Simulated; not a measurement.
# ZrCu2S2: from the start to rest

Wanted: the geometry at rest of ZrCu2S2 (a known structure type filled with other elements, at an estimated volume), relaxing cell and atoms at 5 GPa, and its electronic structure there.

Computed, not measured: unnamed code, DFT, PBE, no spin polarisation, plane waves, PAW.

**1. The cell**

It takes space group I4/mmm (No. 139, tetragonal). Conventional cell: a = 3.636 Å, b = 3.636 Å, c = 11.867 Å, α = 90.00°, β = 90.00°, γ = 90.00°. Zr (site symmetry 4/mmm) is surrounded by 8 S at 3.05 Å and 8 Cu at 3.48 Å. S (site symmetry 4mm) is surrounded by 4 Cu at 2.25 Å and 4 Zr at 3.05 Å. Around Cu (site symmetry -4m2) lie 4 S at 2.25 Å and 4 Cu at 2.57 Å.

Structure file:

```xyz
5
Lattice="0.0000 3.6359 0.0000 3.6359 0.0000 0.0000 1.8180 1.8180 -5.9333" Properties=species:S:1:pos:R:3 pbc="T T T"
Zr    0.0000    0.0000    0.0000
S     1.8180    1.8180   -1.6447
S     3.6359    3.6359   -4.2886
Cu    1.8180    3.6359   -2.9667
Cu    3.6359    1.8180   -2.9667
```

The first density is read from a saved solution for the starting cell.

**2. The walk to rest**

input.yaml

```yaml
crystal:
  lattice:
    - [0.0, 3.635912, 0.0]
    - [3.635912, 0.0, 0.0]
    - [1.817956, 1.817956, -5.933331]
  atoms:
    - { symbol: Zr, position: [0.0, 0.0, 0.0] }
    - { symbol: S, position: [0.3614, 0.3614, 0.2772] }
    - { symbol: S, position: [0.6386, 0.6386, 0.7228] }
    - { symbol: Cu, position: [0.75, 0.25, 0.5] }
    - { symbol: Cu, position: [0.25, 0.75, 0.5] }
  symmetry: { tolerance: 0.0003 }
kpoints:
  mp_grid: { grid: [7, 7, 7], shift: [0, 0, 0] }
magnetization:
  spin_polarized: false
scf:
  occupations: { method: fermi_dirac, width: 0.0133 }
  lower_state_search: "off"
hamiltonian:
  pseudopotentials: { kind: paw }
  xc: pbe
basis:
  ecutwfc: 420
  fft_grid_basis: typed
relax:
  max_steps: 40
  cell: { p_target: 5.0 }
output:
  forces: true
  stress: true
  eigenvalues: true
  bader: true
  populations: true
  elf: true
  write_potential: true
  volumetric_format: npy
  dos:
    e_range: [-12, 8]
    de: 0.05
    projected: { site_lists: { Cu: [Cu], S: [S], Zr: [Zr] } }
  write_density: true
checkpoint:
  read: saved_state
```

Run with:

```
$ dft run input.yaml --threads 2 --pin off --max-ram 3584MiB --backend cpu --events-out ev --progress --plain --runs-dir out
```

Output:

```text
Warning: checkpoint.read: basis.xc_grid differs: saved 1, current 2 (points along each axis for each point of the dense box; where the key is left out runs that use forces, runs that use the stress, dielectric runs by a finite field, finite-displacement phonons, runs of phonons.displacement_patterns under a GGA or a meta-GGA, phonons by method: dfpt, dielectric runs by the response, runs on support functions, runs on PAW files under a meta-GGA or a hybrid on one, runs at kind: all_electron or under a hybrid on a GGA, runs under a text's formulas of a gradient, and runs on PAW files that evaluate rPW86 or Becke's exchange or LYP's correlation can take a finer level, which can go by the root key accuracy; a number is taken as typed: the saved number, typed, holds this deck to the state's level, where the deck is accepted there); the SCF iterates at this deck's level from the saved density; a trajectory continued from that state goes on on another energy surface; basis.xc_grid: 1, typed and accepted, keeps it on the saved one
Warning: RAYON_NUM_THREADS=2 ignored (pool sized by the plan → 2); use --threads N
Engine: dft, aarch64-unknown-linux-gnu
Pseudopotentials: kind: paw
Pseudopotential: Zr, paw, valence charge 12, recommended cutoff 420 eV (normal), Zr.paw
Pseudopotential: S, paw, valence charge 6, recommended cutoff 420 eV (normal), S.paw
Pseudopotential: Cu, paw, valence charge 19, recommended cutoff 420 eV (normal), Cu.paw
Functional definition: PBE
  parameter kappa = 0.804
  parameter beta = 0.06672455060314922
  exchange = pbe_x(kappa = kappa, mu = beta*pi^2/3)
  correlation = pbe_c(beta = beta)
Crystal: 5 atoms, lattice volume = 78.438 Å³
Basis set: ecut = 420 eV, 1527 PW (Γ), exchange–correlation on 50×50×90 points (8 copies of the dense FFT grid, shifted against one another)
Bands: 38, of which v1, the nominal top of the filled ones, is band 31 counted from 1 (30 counted from 0)
Symmetry: 16 space group operations
Space group: I4/mmm (ITA 139), of the structure as read, at distance tolerance 1.3e-3 Å
k-points: 40 of 343
Non-local potential: Zr, projectors of the file, l = 0: 3, l = 1: 2, l = 2: 2, l = 3: 2
Non-local potential: S, projectors of the file, l = 0: 2, l = 1: 2, l = 2: 2
Non-local potential: Cu, projectors of the file, l = 0: 3, l = 1: 2, l = 2: 3, l = 3: 1
PAW form: soft (Blöchl's): semilocal exchange-correlation on the pseudo side does not see the compensation charge
PAW one-centre angular grid: Zr, 590 points (default); XC on 64 Gauss nodes
PAW one-centre angular grid: S, 110 points (default); XC on 64 Gauss nodes
PAW one-centre angular grid: Cu, 590 points (default); XC on 64 Gauss nodes
Initial density: read from a saved state, or passed on in memory by an earlier SCF of this step, an earlier step, the calling program or the single point that the run made first
Initial wavefunctions: pseudopotential atomic-orbital guess
Functional: x = pbe(κ = 0.804, μ = 0.2195149727645171), c = pbe(β = 0.06672455060314922)
iter 1 solved again at ethr=2.46e-5 eV; its pass at ethr=3.10e-3 eV (dr2=1.53e-2 eV) is discarded
SCF iter   1: F=—  HF=-19239.331709 eV  |F-HF|=—  |Δ(HF+E_count)|=         —  Δρ=4.20e-3  dr2=1.45e-2  ethr=2.46e-5  ⟨swp⟩=2.2  Hψ=8110  notcnv=0
preconditioner: auto → Kerker (q_TF=auto, 2.623 Å⁻¹)  [metal: Δε(μ)=0.020 eV  Ē_g=7.596 eV  σ=0.013 eV  W_gap=0.33  n_scr=24 (ndim 8)  ℏωp=25.8 eV  f_vac=0.000  D(μ)=3.28/eV (n_scr^D=32)]
SCF iter   2: F=—  HF=-19239.329610 eV  |F-HF|=—  |Δ(HF+E_count)|=   2.10e-3  Δρ=2.38e-3  dr2=4.73e-3  ethr=2.34e-5  ⟨swp⟩=2.0  Hψ=1793  notcnv=0
SCF iter   3: F=—  HF=-19239.330258 eV  |F-HF|=—  |Δ(HF+E_count)|=   6.48e-4  Δρ=3.91e-3  dr2=9.18e-3  ethr=7.63e-6  ⟨swp⟩=2.0  Hψ=2985  notcnv=0  recentre
SCF iter   4: F=—  HF=-19239.328418 eV  |F-HF|=—  |Δ(HF+E_count)|=   1.84e-3  Δρ=4.53e-4  dr2=1.82e-4  ethr=7.63e-6  ⟨swp⟩=2.0  Hψ=2380  notcnv=0
SCF iter   5: F=—  HF=-19239.328402 eV  |F-HF|=—  |Δ(HF+E_count)|=   1.60e-5  Δρ=2.00e-4  dr2=2.12e-5  ethr=2.94e-7  ⟨swp⟩=2.2  Hψ=2087  notcnv=0
SCF iter   6: F=—  HF=-19239.328537 eV  |F-HF|=—  |Δ(HF+E_count)|=   1.34e-4  Δρ=5.03e-5  dr2=1.74e-6  ethr=3.42e-8  ⟨swp⟩=2.0  Hψ=2065  notcnv=0
SCF iter   7: F=—  HF=-19239.328537 eV  |F-HF|=—  |Δ(HF+E_count)|=   4.26e-7  Δρ=4.84e-5  dr2=1.59e-6  ethr=2.81e-9  ⟨swp⟩=2.0  Hψ=2260  notcnv=0
SCF iter   8: F=-19239.328537 eV  HF=-19239.328537 eV  |F-HF|=7.21e-9  |Δ(HF+E_count)|=   2.09e-7  Δρ=2.53e-6  dr2=6.86e-9  ethr=1.61e-10  ⟨swp⟩=6.3  Hψ=9514  notcnv=0
SCF 1 converged in 8 iterations: F = -19239.328537 eV  dr2 = 6.86e-9
relax step   1: F+E_penalty+E_count = -19239.32853688 eV  Δ(F+E_penalty+E_count) = +0.000e0 eV  max|allowed force component| = 3.609e0 eV/Å  Δτ_max = 0.0000 Å  P = +3.914 GPa  Ω = 78.438 Å³  (8 SCF iters, dr2 threshold 1.00e-7 eV, accepted)
Crystal: 5 atoms, lattice volume = 71.814 Å³
Basis set: ecut = 420 eV, 1411 PW (Γ), exchange–correlation on 50×50×90 points (8 copies of the dense FFT grid, shifted against one another)
Initial density: handed on by an earlier stage of this run
Initial wavefunctions: those handed on with the density
iter 1 solved again at ethr=2.57e-4 eV; its pass at ethr=3.10e-3 eV (dr2=1.60e-1 eV) is discarded
SCF iter   1: F=—  HF=-19240.140826 eV  |F-HF|=—  |Δ(HF+E_count)|=         —  Δρ=1.42e-2  dr2=1.63e-1  ethr=2.57e-4  ⟨swp⟩=1.5  Hψ=6938  notcnv=0
preconditioner: auto → Resta (q_TF=auto, 2.662 Å⁻¹)  ε∞=8.1  [insulator: Δε(μ)=0.040 eV  Ē_g=10.934 eV  σ=0.013 eV  W_gap=0.60  n_scr=24 (ndim 8)  ℏωp=29.1 eV  f_vac=0.000  D(μ)=2.90/eV (n_scr^D=24)  ε∞_Penn≈8.1]
SCF iter   2: F=—  HF=-19240.121384 eV  |F-HF|=—  |Δ(HF+E_count)|=   1.94e-2  Δρ=5.14e-3  dr2=2.71e-2  ethr=2.57e-4  ⟨swp⟩=2.1  Hψ=2235  notcnv=0
preconditioner: auto → Kerker (q_TF=auto, 2.662 Å⁻¹)  [metal: Δε(μ)=0.019 eV  Ē_g=11.002 eV  σ=0.013 eV  W_gap=0.33  n_scr=24 (ndim 8)  ℏωp=29.1 eV  f_vac=0.000  D(μ)=2.30/eV (n_scr^D=12)]
SCF iter   3: F=—  HF=-19240.117282 eV  |F-HF|=—  |Δ(HF+E_count)|=   4.10e-3  Δρ=3.68e-3  dr2=1.38e-2  ethr=4.37e-5  ⟨swp⟩=2.0  Hψ=2305  notcnv=0
SCF iter   4: F=—  HF=-19240.115365 eV  |F-HF|=—  |Δ(HF+E_count)|=   1.92e-3  Δρ=8.35e-4  dr2=4.20e-4  ethr=2.23e-5  ⟨swp⟩=2.0  Hψ=2251  notcnv=0
SCF iter   5: F=—  HF=-19240.115216 eV  |F-HF|=—  |Δ(HF+E_count)|=   1.49e-4  Δρ=1.10e-4  dr2=7.73e-6  ethr=6.77e-7  ⟨swp⟩=1.8  Hψ=2111  notcnv=0
SCF iter   6: F=—  HF=-19240.115225 eV  |F-HF|=—  |Δ(HF+E_count)|=   8.45e-6  Δρ=5.23e-5  dr2=2.10e-6  ethr=1.25e-8  ⟨swp⟩=2.0  Hψ=2251  notcnv=0
SCF iter   7: F=-19240.115225 eV  HF=-19240.115225 eV  |F-HF|=2.28e-7  |Δ(HF+E_count)|=   3.83e-8  Δρ=1.35e-5  dr2=1.17e-7  ethr=8.06e-10  ⟨swp⟩=7.0  Hψ=10619  notcnv=0
SCF 2 converged in 7 iterations: F = -19240.115225 eV  dr2 = 1.17e-7
relax step   2: F+E_penalty+E_count = -19240.11522450 eV  Δ(F+E_penalty+E_count) = -7.867e-1 eV  max|allowed force component| = 1.623e0 eV/Å  Δτ_max = 0.1931 Å  P = +8.063 GPa  Ω = 71.814 Å³  energy of the carried Pulay correction = +2.797e-3 eV  (7 SCF iters, dr2 threshold 5.00e-7 eV, accepted)
Crystal: 5 atoms, lattice volume = 70.544 Å³
Basis set: ecut = 420 eV, 1381 PW (Γ), exchange–correlation on 50×50×90 points (8 copies of the dense FFT grid, shifted against one another)
iter 1 solved again at ethr=9.44e-5 eV; its pass at ethr=3.10e-3 eV (dr2=5.85e-2 eV) is discarded
SCF iter   1: F=—  HF=-19240.661476 eV  |F-HF|=—  |Δ(HF+E_count)|=         —  Δρ=9.62e-3  dr2=5.85e-2  ethr=9.44e-5  ⟨swp⟩=2.0  Hψ=8465  notcnv=0
preconditioner: auto → Kerker (q_TF=auto, 2.670 Å⁻¹)  [metal: Δε(μ)=0.013 eV  Ē_g=11.098 eV  σ=0.013 eV  W_gap=0.23  n_scr=24 (ndim 8)  ℏωp=29.3 eV  f_vac=0.000  D(μ)=1.65/eV (n_scr^D=10)]
SCF iter   2: F=—  HF=-19240.655238 eV  |F-HF|=—  |Δ(HF+E_count)|=   6.24e-3  Δρ=5.69e-3  dr2=1.49e-2  ethr=9.44e-5  ⟨swp⟩=2.5  Hψ=2363  notcnv=0
SCF iter   3: F=—  HF=-19240.653686 eV  |F-HF|=—  |Δ(HF+E_count)|=   1.55e-3  Δρ=5.34e-3  dr2=1.73e-2  ethr=2.40e-5  ⟨swp⟩=3.0  Hψ=3203  notcnv=0
SCF iter   4: F=—  HF=-19240.650382 eV  |F-HF|=—  |Δ(HF+E_count)|=   3.30e-3  Δρ=1.20e-3  dr2=7.78e-4  ethr=2.40e-5  ⟨swp⟩=2.5  Hψ=2399  notcnv=0  defer=10
SCF iter   5: F=—  HF=-19240.650400 eV  |F-HF|=—  |Δ(HF+E_count)|=   1.78e-5  Δρ=4.22e-4  dr2=1.05e-4  ethr=1.26e-6  ⟨swp⟩=2.2  Hψ=2413  notcnv=0  defer=11
SCF iter   6: F=—  HF=-19240.650409 eV  |F-HF|=—  |Δ(HF+E_count)|=   9.64e-6  Δρ=1.37e-4  dr2=8.45e-6  ethr=1.70e-7  ⟨swp⟩=2.0  Hψ=2005  notcnv=0  defer=11
SCF iter   7: F=—  HF=-19240.650413 eV  |F-HF|=—  |Δ(HF+E_count)|=   3.78e-6  Δρ=3.57e-5  dr2=9.33e-7  ethr=1.36e-8  ⟨swp⟩=2.0  Hψ=2018  notcnv=0  defer=11
SCF iter   8: F=-19240.650413 eV  HF=-19240.650413 eV  |F-HF|=1.39e-9  |Δ(HF+E_count)|=   8.40e-8  Δρ=7.41e-6  dr2=3.34e-8  ethr=8.06e-10  ⟨swp⟩=11.9  Hψ=11264  notcnv=0
SCF 3 converged in 8 iterations: F = -19240.650413 eV  dr2 = 3.34e-8
relax step   3: F+E_penalty+E_count = -19240.65041296 eV  Δ(F+E_penalty+E_count) = -5.352e-1 eV  max|allowed force component| = 1.704e-1 eV/Å  Δτ_max = 0.1251 Å  P = +7.942 GPa  Ω = 70.544 Å³  energy of the carried Pulay correction = +3.362e-3 eV  (8 SCF iters, dr2 threshold 5.00e-7 eV, accepted)
Crystal: 5 atoms, lattice volume = 72.373 Å³
Basis set: ecut = 420 eV, 1401 PW (Γ), exchange–correlation on 50×50×90 points (8 copies of the dense FFT grid, shifted against one another)
iter 1 solved again at ethr=1.69e-4 eV; its pass at ethr=3.10e-3 eV (dr2=1.05e-1 eV) is discarded
SCF iter   1: F=—  HF=-19240.835691 eV  |F-HF|=—  |Δ(HF+E_count)|=         —  Δρ=1.03e-2  dr2=1.04e-1  ethr=1.69e-4  ⟨swp⟩=1.9  Hψ=8586  notcnv=0
preconditioner: auto → Resta (q_TF=auto, 2.659 Å⁻¹)  ε∞=8.0  [insulator: Δε(μ)=0.133 eV  Ē_g=10.971 eV  σ=0.013 eV  W_gap=0.88  n_scr=24 (ndim 8)  ℏωp=29.0 eV  f_vac=0.000  D(μ)=0.39/eV (n_scr^D=0)  ε∞_Penn≈8.0]
SCF iter   2: F=—  HF=-19240.827690 eV  |F-HF|=—  |Δ(HF+E_count)|=   8.00e-3  Δρ=8.46e-3  dr2=2.68e-2  ethr=1.68e-4  ⟨swp⟩=3.1  Hψ=2601  notcnv=0
SCF iter   3: F=—  HF=-19240.820083 eV  |F-HF|=—  |Δ(HF+E_count)|=   7.61e-3  Δρ=2.32e-3  dr2=6.12e-3  ethr=4.32e-5  ⟨swp⟩=2.9  Hψ=3354  notcnv=0  defer=60
SCF iter   4: F=—  HF=-19240.819039 eV  |F-HF|=—  |Δ(HF+E_count)|=   1.04e-3  Δρ=9.61e-4  dr2=5.99e-4  ethr=9.88e-6  ⟨swp⟩=2.0  Hψ=2105  notcnv=0  defer=60
SCF iter   5: F=—  HF=-19240.819026 eV  |F-HF|=—  |Δ(HF+E_count)|=   1.32e-5  Δρ=1.75e-4  dr2=2.99e-5  ethr=9.67e-7  ⟨swp⟩=2.0  Hψ=2340  notcnv=0  defer=60
SCF iter   6: F=—  HF=-19240.819062 eV  |F-HF|=—  |Δ(HF+E_count)|=   3.63e-5  Δρ=5.14e-5  dr2=1.91e-6  ethr=4.83e-8  ⟨swp⟩=2.2  Hψ=2195  notcnv=0  defer=60
SCF iter   7: F=-19240.819063 eV  HF=-19240.819063 eV  |F-HF|=6.02e-9  |Δ(HF+E_count)|=   2.15e-7  Δρ=8.25e-6  dr2=5.76e-8  ethr=8.06e-10  ⟨swp⟩=13.2  Hψ=12779  notcnv=0
SCF 4 converged in 7 iterations: F = -19240.819063 eV  dr2 = 5.76e-8
relax step   4: F+E_penalty+E_count = -19240.81906265 eV  Δ(F+E_penalty+E_count) = -1.686e-1 eV  max|allowed force component| = 8.705e-2 eV/Å  Δτ_max = 0.0278 Å  P = +4.545 GPa  Ω = 72.373 Å³  energy of the carried Pulay correction = +2.551e-3 eV  (7 SCF iters, dr2 threshold 5.00e-7 eV, accepted)
Crystal: 5 atoms, lattice volume = 71.698 Å³
iter 1 solved again at ethr=8.65e-6 eV; its pass at ethr=3.10e-3 eV (dr2=5.36e-3 eV) is discarded
SCF iter   1: F=—  HF=-19240.798286 eV  |F-HF|=—  |Δ(HF+E_count)|=         —  Δρ=2.25e-3  dr2=5.20e-3  ethr=8.65e-6  ⟨swp⟩=3.0  Hψ=8354  notcnv=0
preconditioner: auto → Resta (q_TF=auto, 2.663 Å⁻¹)  ε∞=8.1  [insulator: Δε(μ)=0.143 eV  Ē_g=10.917 eV  σ=0.013 eV  W_gap=0.90  n_scr=24 (ndim 8)  ℏωp=29.1 eV  f_vac=0.000  D(μ)=0.40/eV (n_scr^D=2)  ε∞_Penn≈8.1]
SCF iter   2: F=—  HF=-19240.797708 eV  |F-HF|=—  |Δ(HF+E_count)|=   5.79e-4  Δρ=6.00e-4  dr2=7.96e-4  ethr=8.39e-6  ⟨swp⟩=2.3  Hψ=2117  notcnv=0
SCF iter   3: F=—  HF=-19240.797571 eV  |F-HF|=—  |Δ(HF+E_count)|=   1.36e-4  Δρ=3.92e-4  dr2=1.81e-4  ethr=1.28e-6  ⟨swp⟩=2.0  Hψ=2037  notcnv=0
SCF iter   4: F=—  HF=-19240.797542 eV  |F-HF|=—  |Δ(HF+E_count)|=   2.91e-5  Δρ=1.03e-4  dr2=5.72e-6  ethr=2.92e-7  ⟨swp⟩=2.4  Hψ=2028  notcnv=0
SCF iter   5: F=—  HF=-19240.797544 eV  |F-HF|=—  |Δ(HF+E_count)|=   1.26e-6  Δρ=3.43e-5  dr2=9.01e-7  ethr=9.23e-9  ⟨swp⟩=2.1  Hψ=2357  notcnv=0
```

(Continued in part 2 of 2.)

Cost: the run behind this (5 atoms in its input) took 40 s (wall time) on 2 threads of Arm Neoverse V2. The host was shared with other jobs. The program was a development build.
